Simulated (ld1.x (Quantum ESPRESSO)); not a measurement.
# Pseudopotential generation for Ac: ultrasoft, PBE

Aim: build the potential from the settings below, then test how well it stands in for the atom: other configurations, scattering, ghost states and the plane-wave cutoff that it needs.

Method: ld1.x (Quantum ESPRESSO) 7.5, PBE, scalar-relativistic.

### 1 The design

Typed settings, in words:

- element: actinium (Ac, Z = 89)
- type: ultrasoft
- frozen core: [Xe] 4f14 5d10
- valence charge: 11
- reference configuration: 6s2 6p6 6d1 7s2 7p0
- partial waves: 6s (bound): rcut 2.85, rcutus 3.25 bohr; 7s (bound): rcut 2.85, rcutus 3.25 bohr; 6p (bound): rcut 2.95, rcutus 3.75 bohr; 7p (bound, empty): rcut 2.95, rcutus 3.75 bohr; 6d (bound): rcut 3.45, rcutus 4.80 bohr; 6d channel at 0.2 Ry: rcut 3.45, rcutus 4.80 bohr; 5f channel at 0.05 Ry: rcut 3.70, rcutus 4.25 bohr; 5f channel at 2.4 Ry: rcut 3.70, rcutus 4.25 bohr
- local potential: all-electron potential smoothed inside 4.15 bohr (lloc = -1)
- core correction: a·sin(br)/r model core, default radius (core density twice the valence density)
- augmentation charge: PSQ, inside the norm-conserving radii

The nodes and maxima of the atom's own shells, from an earlier all-electron run, set the scale for the radii.

All-electron outer shells of the reference configuration (PBE, scalar-relativistic, ld1.x):

```tsv
shell	level (eV)	outermost node (bohr)	outermost maximum (bohr)
5p	-175.13	0.43	0.75
5d	-80.13	0.45	0.86
6s	-40.59	0.84	1.45
6p	-20.12	0.95	1.75
7s	-3.94	1.90	3.76
6d	-2.25	1.17	2.65
7p	-1.18	2.40	5.20
```

### 2 Generation

Ac.in reads:

```
 &input
   title='Ac', zed=89., rel=1, dft='PBE', iswitch=3,
   config='[Rn] 5f-2 6d1 7s2 7p0',
   nld=4, rlderiv=5.20, eminld=-5.0, emaxld=5.0, deld=0.02
 /
 &inputp
   pseudotype=3, tm=.true., lloc=-1, rcloc=4.15,
   nlcc=.true.,
   which_augfun='PSQ', rmatch_augfun_nc=.true.,
   file_pseudopw='Ac.UPF', file_wfcaegen='ae.wfc', file_wfcncgen='nc.wfc', file_beta='beta', file_chi='chi', file_wfcusgen='us.wfc'
 /
8
6S  1  0   2.00   0.00  2.85  3.25  0.0
7S  2  0   2.00   0.00  2.85  3.25  0.0
6P  2  1   6.00   0.00  2.95  3.75  0.0
7P  3  1   0.00   0.00  2.95  3.75  0.0
6D  3  2   1.00   0.00  3.45  4.80  0.0
6D  3  2   0.00   0.20  3.45  4.80  0.0
5F  4  3  -2.00   0.05  3.70  4.25  0.0
5F  4  3  -2.00   2.40  3.70  4.25  0.0
 &test
   configts(1)='6s2 6p6 6d1 7s2 7p0'
 /
```

Run with:

```
$ ld1.x < Ac.in > Ac.out
```

Output in Ac.out (without the banner and most projector matrices):

```text
     Program LD1 v.7.5
     --------------------------- All-electron run ----------------------------

     Ac
     scalar relativistic calculation

     atomic number is 89.00
     dft =PBE   lsd =0 sic =0 latt =0  beta=0.20 tr2=1.0E-14
     Exchange-correlation= PBE
                           (   1   4   3   4   0   0   0)
     mesh =1289 r(mesh) = 100.62127 a.u. xmin = -7.00 dx = 0.01250
     1 Ry =  13.60569312 eV, c = 137.03599908

     n l     nl                  e(Ry)          e(Ha)          e(eV)
     1 0     1S 1( 2.00)     -7873.5173     -3936.7586   -107124.6601
     2 0     2S 1( 2.00)     -1453.4931      -726.7466    -19775.7817
     2 1     2P 1( 6.00)     -1219.9261      -609.9631    -16597.9405
     3 0     3S 1( 2.00)      -362.4540      -181.2270     -4931.4373
     3 1     3P 1( 6.00)      -297.0770      -148.5385     -4041.9378
     4 0     4S 1( 2.00)       -90.0625       -45.0313     -1225.3629
     4 1     4P 1( 6.00)       -68.6904       -34.3452      -934.5801
     3 2     3D 1(10.00)      -237.6221      -118.8111     -3233.0140
     5 0     5S 1( 2.00)       -19.3143        -9.6571      -262.7838
     5 1     5P 1( 6.00)       -12.8720        -6.4360      -175.1327
     4 2     4D 1(10.00)       -46.2487       -23.1244      -629.2460
     6 0     6S 1( 2.00)        -2.9832        -1.4916       -40.5879
     5 2     5D 1(10.00)        -5.8894        -2.9447       -80.1288
     4 3     4F 1(14.00)       -22.1056       -11.0528      -300.7615
     6 1     6P 1( 6.00)        -1.4789        -0.7394       -20.1211
     6 2     6D 1( 1.00)        -0.1655        -0.0828        -2.2521
     7 0     7S 1( 2.00)        -0.2899        -0.1450        -3.9448
     7 1     7P 1( 0.00)        -0.0870        -0.0435        -1.1843

     final scf error:  8.0E-15 reached in  30 iterations

     Etot =  -51407.762214 Ry,  -25703.881107 Ha, -699438.236826 eV

     Ekin =   59735.427838 Ry,   29867.713919 Ha,  812741.899737 eV
     Encl = -129524.662602 Ry,  -64762.331301 Ha,-1762272.811219 eV
     Eh   =   19271.067127 Ry,    9635.533563 Ha,  262196.225477 eV
     Exc  =    -889.594577 Ry,    -444.797289 Ha,  -12103.550820 eV

     normalization and overlap integrals

     s(1S/1S) =  1.000000  <r> =   0.0143  <r2> =    0.0003  r(max) =   0.0086
     s(2S/2S) =  1.000000  <r> =   0.0602  <r2> =    0.0043  r(max) =   0.0510
     s(2P/2P) =  1.000000  <r> =   0.0556  <r2> =    0.0038  r(max) =   0.0428
     s(3S/3S) =  1.000000  <r> =   0.1552  <r2> =    0.0276  r(max) =   0.1439
     s(3P/3P) =  1.000000  <r> =   0.1588  <r2> =    0.0293  r(max) =   0.1457
     s(4S/4S) =  1.000000  <r> =   0.3376  <r2> =    0.1286  r(max) =   0.3203
     s(4P/4P) =  1.000000  <r> =   0.3625  <r2> =    0.1492  r(max) =   0.3409
     s(3D/3D) =  1.000000  <r> =   0.1442  <r2> =    0.0243  r(max) =   0.1193
     s(5S/5S) =  1.000000  <r> =   0.7140  <r2> =    0.5696  r(max) =   0.6780
     s(5P/5P) =  1.000000  <r> =   0.8047  <r2> =    0.7266  r(max) =   0.7493
     s(4D/4D) =  1.000000  <r> =   0.3773  <r2> =    0.1639  r(max) =   0.3452
     s(6S/6S) =  1.000000  <r> =   1.5994  <r2> =    2.8576  r(max) =   1.4533
     s(5D/5D) =  1.000000  <r> =   0.9607  <r2> =    1.0495  r(max) =   0.8597
     s(4F/4F) =  1.000000  <r> =   0.3787  <r2> =    0.1688  r(max) =   0.3009
     s(6P/6P) =  1.000000  <r> =   1.9756  <r2> =    4.3956  r(max) =   1.7531
     s(6D/6D) =  1.000000  <r> =   3.5567  <r2> =   15.1206  r(max) =   2.6482
     s(7S/7S) =  1.000000  <r> =   4.3386  <r2> =   21.2421  r(max) =   3.7579
     s(7P/7P) =  1.000000  <r> =   6.3304  <r2> =   45.8454  r(max) =   5.2011

     ------------------------ End of All-electron run ------------------------

     --------------------- Generating US pseudopotential ---------------------

      Generating local potential from pseudized AE potential:
      Matching radius rcloc =   4.1500

      Local pseudo, rcloc= 4.102 Estimated cut-off energy=     3.79 Ry

      Computing core charge for nlcc:

       r > 1.30 : true rho core
       r < 1.30 : rho core = a sin(br)/r    a=  13.29  b=   2.08

      Integrated core pseudo-charge :  10.60
      Wfc-us  6S rcutus= 3.275  Estimated cut-off energy=     5.53 Ry
      Wfc-us  7S rcutus= 3.275  Estimated cut-off energy=    11.23 Ry
      Wfc-us  6P rcutus= 3.711  Estimated cut-off energy=     6.45 Ry
      Wfc-us  7P rcutus= 3.711  Estimated cut-off energy=    12.06 Ry
      Wfc-us  6D rcutus= 4.765  Estimated cut-off energy=     5.17 Ry
      Wfc-us  6D rcutus= 4.765  Estimated cut-off energy=     9.03 Ry
      Wfc-us  5F rcutus= 4.205  Estimated cut-off energy=    10.96 Ry
      Wfc-us  5F rcutus= 4.205  Estimated cut-off energy=    14.28 Ry

      Problem with multipole  5  2:  5  2 l3=  4      0.0000148
      Problem with multipole  5  2:  6  2 l3=  4     -0.0000109
      Problem with multipole  5  2:  7  3 l3=  5      0.0000196
      Problem with multipole  5  2:  8  3 l3=  5     -0.0000286
      Problem with multipole  6  2:  6  2 l3=  4     -0.0000233
      Problem with multipole  6  2:  7  3 l3=  5     -0.0000156
      Problem with multipole  6  2:  8  3 l3=  5      0.0000740

     Q pseudized with Bessel functions
     Expected ecutrho=      47.7422 due to l1=  1   l2=  3

     ------------------- End of pseudopotential generation -------------------

     [... the all-electron block is printed once more ...]


     Computing logarithmic derivative in   5.16876
     Computing logarithmic derivative in   5.16876
     Computing the partial wave expansion
     R is outside the sphere for l=    0 j= 0.00
     R is outside the sphere for l=    0 j= 0.00
     R is outside the sphere for l=    1 j= 0.00
     R is outside the sphere for l=    1 j= 0.00
     R is outside the sphere for l=    2 j= 0.00
     R is outside the sphere for l=    2 j= 0.00
     R is outside the sphere for l=    3 j= 0.00
     R is outside the sphere for l=    3 j= 0.00

     ---------------------- Testing the pseudopotential ----------------------

     Ac
     scalar relativistic calculation

     atomic number is 89.00   valence charge is 11.00
     dft =PBE   lsd =0 sic =0 latt =0  beta=0.20 tr2=1.0E-14
     mesh =1289 r(mesh) = 100.62127 xmin = -7.00 dx = 0.01250

     n l     nl             e AE (Ry)        e PS (Ry)    De AE-PS (Ry)
     1 0     6S   1( 2.00)       -2.98315       -2.98314       -0.00002
     2 1     6P   1( 6.00)       -1.47887       -1.47886       -0.00001
     3 2     6D   1( 1.00)       -0.16552       -0.16552       -0.00001
     2 0     7S   1( 2.00)       -0.28994       -0.28994       -0.00000
     3 1     7P   1( 0.00)       -0.08705       -0.08705       -0.00000

     eps = 1.8E-16  iter =  6

     Etot =  -51407.762214 Ry,  -25703.881107 Ha, -699438.236826 eV
     Etotps =   -76.660355 Ry,     -38.330177 Ha,   -1043.017263 eV

     Ekin =      10.330869 Ry,       5.165434 Ha,     140.558627 eV
     Encl =     -67.268794 Ry,     -33.634397 Ha,    -915.238573 eV
     Ehrt =      46.020979 Ry,      23.010489 Ha,     626.147314 eV
     Ecxc =     -26.745807 Ry,     -13.372903 Ha,    -363.895241 eV
     (Ecc =     -16.662999 Ry,      -8.331500 Ha,    -226.711656 eV)
     Epseu=     -38.997601 Ry,     -19.498800 Ha,    -530.589390 eV

     ---------------------- End of pseudopotential test ----------------------
```

It took 1.3 s on 1 thread of Neoverse-V2, shared host. This counts the later configuration tests of the new file too.

Partial waves on a coarse radial grid (AE all-electron, PS pseudo):

```
r (bohr)    7s AE    7s PS    7p AE    7p PS
   0.240   0.1116   0.3463   0.0661   0.0443
   0.480  -0.1344   0.6328  -0.0590   0.1649
   0.720  -0.0924   0.8130  -0.1042   0.3292
   0.960   0.1427   0.8639   0.0169   0.4930
   1.200   0.2650   0.7888   0.1353   0.6135
   1.440   0.2434   0.6150   0.1914   0.6602
   1.680   0.1330   0.3842   0.1878   0.6229
   1.920  -0.0118   0.1408   0.1433   0.5121
   2.160  -0.1560  -0.0784   0.0763   0.3539
   2.400  -0.2816  -0.2522   0.0002   0.1806
   2.640  -0.3818  -0.3755  -0.0761   0.0209
   2.880  -0.4562  -0.4563  -0.1479  -0.1078
   3.120  -0.5073  -0.5074  -0.2125  -0.2017
   3.360  -0.5386  -0.5386  -0.2689  -0.2677
   3.600  -0.5536  -0.5536  -0.3168  -0.3168
   3.840  -0.5555  -0.5555  -0.3563  -0.3563
   4.080  -0.5471  -0.5471  -0.3879  -0.3879
   4.320  -0.5308  -0.5308  -0.4121  -0.4121
   4.560  -0.5085  -0.5085  -0.4294  -0.4294
   4.800  -0.4821  -0.4821  -0.4406  -0.4406
   5.040  -0.4530  -0.4530  -0.4464  -0.4464
   5.280  -0.4224  -0.4224  -0.4477  -0.4477
   5.520  -0.3914  -0.3914  -0.4450  -0.4450
   5.760  -0.3607  -0.3607  -0.4392  -0.4392
   6.000  -0.3309  -0.3309  -0.4309  -0.4309
   6.240  -0.3023  -0.3023  -0.4206  -0.4206
```

### 3 Transferability test

Ac.test.in reads:

```
 &input
   title='Ac', zed=89., rel=1, dft='PBE', iswitch=2,
   config='[Rn] 5f-2 6d1 7s2 7p0'
 /
 &test
   file_pseudo='Ac.UPF', nconf=8,
   configts(1)='6s2 6p6 6d1 7s2 7p0',
   configts(2)='6s2 6p6 6d1 7s1 7p0',
   configts(3)='6s2 6p6 6d1 7s0 7p0',
   configts(4)='6s2 6p6 6d0 7s0 7p0',
   configts(5)='6s2 6p6 6d1 7s0 7p2',
   configts(6)='6s2 6p6 6d0 7s2 7p1',
   configts(7)='6s2 6p6 6d0 7s2 7p0',
   configts(8)='6s2 6p6 6d1 7s1.5 7p0'
 /
```

Run with:

```
$ ld1.x < Ac.test.in > Ac.test.out
```

Ac.test.out, the pseudopotential blocks:

```text
     ---------------------- Testing the pseudopotential ----------------------

     Ac
     scalar relativistic calculation

     atomic number is 89.00   valence charge is 11.00
     dft =PBE   lsd =0 sic =0 latt =0  beta=0.20 tr2=1.0E-14
     mesh =1289 r(mesh) = 100.62127 xmin = -7.00 dx = 0.01250

     n l     nl             e AE (Ry)        e PS (Ry)    De AE-PS (Ry)
     1 0     6S   1( 2.00)       -2.98315       -2.98314       -0.00002
     2 1     6P   1( 6.00)       -1.47887       -1.47886       -0.00001
     3 2     6D   1( 1.00)       -0.16552       -0.16552       -0.00001
     2 0     7S   1( 2.00)       -0.28994       -0.28994       -0.00000
     3 1     7P   1( 0.00)       -0.08705       -0.08705       -0.00000

     eps = 1.0E-16  iter =  6

     Etot =  -51407.762214 Ry,  -25703.881107 Ha, -699438.236826 eV
     Etotps =   -76.660355 Ry,     -38.330177 Ha,   -1043.017263 eV

     Ekin =      10.330868 Ry,       5.165434 Ha,     140.558626 eV
     Encl =     -67.268794 Ry,     -33.634397 Ha,    -915.238573 eV
     Ehrt =      46.020979 Ry,      23.010489 Ha,     626.147314 eV
     Ecxc =     -26.745807 Ry,     -13.372903 Ha,    -363.895241 eV
     (Ecc =     -16.662999 Ry,      -8.331500 Ha,    -226.711656 eV)
     Epseu=     -38.997601 Ry,     -19.498800 Ha,    -530.589390 eV

     ---------------------- End of pseudopotential test ----------------------
```

7 tests gave no usable energy difference (6s2 6p6 6d1 7s1 7p0; 6s2 6p6 6d1 7s0 7p0; 6s2 6p6 6d0 7s0 7p0; 6s2 6p6 6d1 7s0 7p2; others); the test run stopped with "negative rho".

### 4 Logarithmic derivatives

Taken from the files of the generation run. The phase is arctan(r·u′/u) with u = r·R, unwrapped, with energies in Ry. A pole is an energy at which the radial function vanishes at the test radius. The pseudo phase is shifted by a multiple of π to meet the all-electron one at the reference energy. Levels narrower than the energy grid can be missing from the poles. The last column is the largest difference on the grid between −1 and +1 Ry.

| channel | radius (bohr) | reference (Ry) | poles AE | poles PS | window around the reference with phases within 0.05 rad (Ry) | largest difference near zero (rad) |
| --- | --- | --- | --- | --- | --- | --- |
| s | 5.17 | -0.29 | -2.99, 0.01, 2.20 | -2.99, 0.02, 2.37 | below 0.8 | 0.287 |
| p | 5.17 | -0.09 | -1.47, 0.58, 3.01 | -1.47, 0.59, 3.39 | below 1.3 | 0.008 |
| d | 5.17 | -0.17 | -0.04, 1.60, 4.31 | -0.04, 1.74 | below 2.0 | 0.045 |
| f | 5.17 | 0.05 | 0.03, 1.25, 3.30 | 0.03, 1.46, 3.58 | 0.0 to 0.2 | 0.645 |

Phases (rad) along the scan:

```
E (Ry)     f AE    f PS     s AE     s PS
 -5.00    1.486   1.486    1.481    1.481
 -4.48    1.481   1.481    1.476    1.476
 -3.96    1.476   1.476    1.469    1.469
 -3.44    1.469   1.469    1.461    1.461
 -2.92    1.461   1.461   -1.691   -1.691
 -2.40    1.450   1.450   -1.706   -1.706
 -1.88    1.435   1.436   -1.729   -1.729
 -1.36    1.414   1.415   -1.768   -1.768
 -0.84    1.378   1.381   -1.873   -1.873
 -0.32    1.292   1.307   -3.899   -3.899
  0.20   -1.955  -1.913   -4.806   -4.804
  0.72   -4.257  -3.612   -5.157   -5.124
  1.24   -4.711  -4.621   -7.484   -7.402
  1.76   -4.911  -4.840   -7.778   -7.755
  2.28   -7.226  -7.206   -7.865   -7.844
  2.80   -7.764  -7.752   -7.938   -7.902
  3.32   -7.856  -7.830   -8.096   -7.973
  3.84   -7.930  -7.874  -10.294   -8.181
  4.36   -8.117  -7.912  -10.863  -10.418
  4.88  -10.614  -7.960  -10.947  -10.851
```

### 5 Cutoff and ghost test in a Bessel basis

This step uses the generator's waves and projectors in a separate script. Basis: spherical Bessel functions vanishing at 20 bohr, q² up to the cutoff; potential fixed at the reference.

All-electron valence levels (Ry): 6s -2.9832, 7s -0.2899, 6p -1.4789, 7p -0.0871, 6d -0.1655. The lowest levels of each channel (Ry) by cutoff; the last column sums, over occupied levels, occupation times the distance from the level at 400 Ry. A positive value at high cutoff is not a bound level.

```
cutoff (Ry)     s #1     s #2     p #1     p #2     d #1    f #1  Σ f·Δε (mRy)
          8  -2.9829  -0.2866  -1.4787  -0.0801  -0.1655  0.0107           8.2
         10  -2.9831  -0.2895  -1.4788  -0.0863  -0.1655  0.0078           1.2
         12  -2.9831  -0.2896  -1.4788  -0.0865  -0.1655  0.0075           0.9
         15  -2.9831  -0.2898  -1.4789  -0.0869  -0.1655  0.0075           0.4
         18  -2.9832  -0.2899  -1.4789  -0.0869  -0.1655  0.0075           0.1
        400  -2.9832  -0.2899  -1.4789  -0.0870  -0.1655  0.0075           0.0
```

The sum stays within 10 mRy from 8 Ry and within 1 mRy from 12 Ry. The sum leaves out empty levels, which can need more. Ghost test: no level below the all-electron spectrum of its channel (s, p, d, f tested).

### 6 Summary of results

| quantity | value |
| --- | --- |
| cutoffs for 10 and 1 mRy, occupied levels | 8 Ry and 12 Ry |
| bound ghosts | none found |
| configuration tests | no usable energy difference |
| largest phase difference near zero energy, channels read | 0.645 rad |
| lowest eigenvalue of the overlap (Bessel basis) | 0.025 (p) |
| density cutoff estimated by the generator | 48 Ry |

What this shows: The test run broke off, so later configurations gave nothing; no test gave an energy difference. By its cutoff, 8 Ry for the looser tolerance, it is soft on the atom at that tolerance. The slowest occupied level is 7s: taken alone it needs 10 Ry to come within 1 mRy, against 6 Ry or less for 6s. No bound ghost shows below the valence levels. Near zero energy the largest phase difference among the channels read is 0.64 rad, in the f channel. These are tests on the free atom; a crystal test is still owed.
